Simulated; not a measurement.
# BaBi: one candidate structure, part 4 of 4

Aim: relax BaBi from this start, cinnabar type (P3_221, No. 154), and see where it ends.

DFT PBE, scalar-relativistic, plane waves, PAW. Earlier steps stand in the parts before.

## 5. Changing settings: mp_grid.grid [6, 6, 6]

input.yaml reads:

```yaml
crystal:
  lattice:
    - [2.9492331773, 1.7027405688, 2.7430570461]
    - [-2.9492331773, 1.7027405688, 2.7430570461]
    - [0.0, -3.4054811376, 2.7430570461]
  atoms:
    - { symbol: Ba, position: [0.0, 0.0, 0.0] }
    - { symbol: Bi, position: [0.5, 0.5, 0.5] }
basis:
  ecutwfc: 420
kpoints:
  mp_grid: { grid: [6, 6, 6] }
hamiltonian:
  xc: pbe
scf:
  occupations: { method: gaussian, width: 0.1 }
output:
  forces: true
  eigenvalues: true
  stress: true
relax:
  adjacent_minimum: "off"
  f_tol: 0.01
  max_steps: 80
  cell: { stress_tol: 0.05 }
```

Started as:

```console
$ dft run input.yaml --threads 1 --pin off --max-ram 2560MiB --backend cpu --events-out ev --progress --plain --runs-dir out
```

Output, shortened:

```text
Warning: RAYON_NUM_THREADS=1 ignored (pool sized by the plan → 1); use --threads N
[...]
Pseudopotentials: kind: paw
Pseudopotential: Ba, paw, valence charge 10, recommended cutoff 420 eV (normal), Ba.paw
Pseudopotential: Bi, paw, valence charge 15, recommended cutoff 420 eV (normal), Bi.paw
Functional definition: PBE
[...]
Crystal: 2 atoms, lattice volume = 82.650 Å³
[...]
  cell:  # Å, volume = 81.0350 Å³
    - [3.0602601583924116, 1.7668420262381457, 2.497845417392128]
    - [-3.0602601583924116, 1.7668420262381457, 2.497845417392128]
    - [-1.1697000951860393e-33, -3.533684052476291, 2.497845417392128]
  atoms:
    - { symbol: Ba, position: [-6.3503545768064386e-37, -1.3152722869876102e-36, -9.751538723341272e-37] }
    - { symbol: Bi, position: [0.4999999999999999, 0.4999999999999999, 0.49999999999999994] }
```

Run time: 20 s. Hardware: 1 thread of Arm Neoverse V2, shared host; peak memory 0.35 GiB.

```csv
run,ending,energy change,pressure (GPa),gap (eV),force (eV/Å),cycles,time
step 4,converged,0,0.0,0.00,0.00,-,2.3 min
variant,converged,-24.2 meV/atom,0.0,0.00,0.00,-,20 s
```

Changing the k-point mesh moves the energy by -24.2 meV/atom. The energy is not variational in the mesh, so the sign tells nothing. Cost: 20 s against 2.3 min. These settings are too coarse to quote as the system's properties.

## 6. Results

This closing draws on all 4 parts. Changes of volume or cell count from the first structure of part 1.

Formation energies count from the elements, computed with the same settings in runs not shown here.

| quantity | value |
| --- | --- |
| cell | a = 4.328 Å, b = 4.328 Å, c = 4.328 Å, α = 90.00°, β = 90.00°, γ = 90.00° |
| space group | Pm-3m (No. 221) |
| volume | 40.54 Å³/atom |
| gap on the mesh | none (metal) |
| formation energy from the elements | -0.770 eV/atom |

**Reading.** The structure ended in another space group than at the start: P3_221 to Pm-3m. With -0.77 eV/atom it lies under the elements, which doesn't yet make it stable against other compounds of them. The runs treat Bi without spin-orbit coupling.
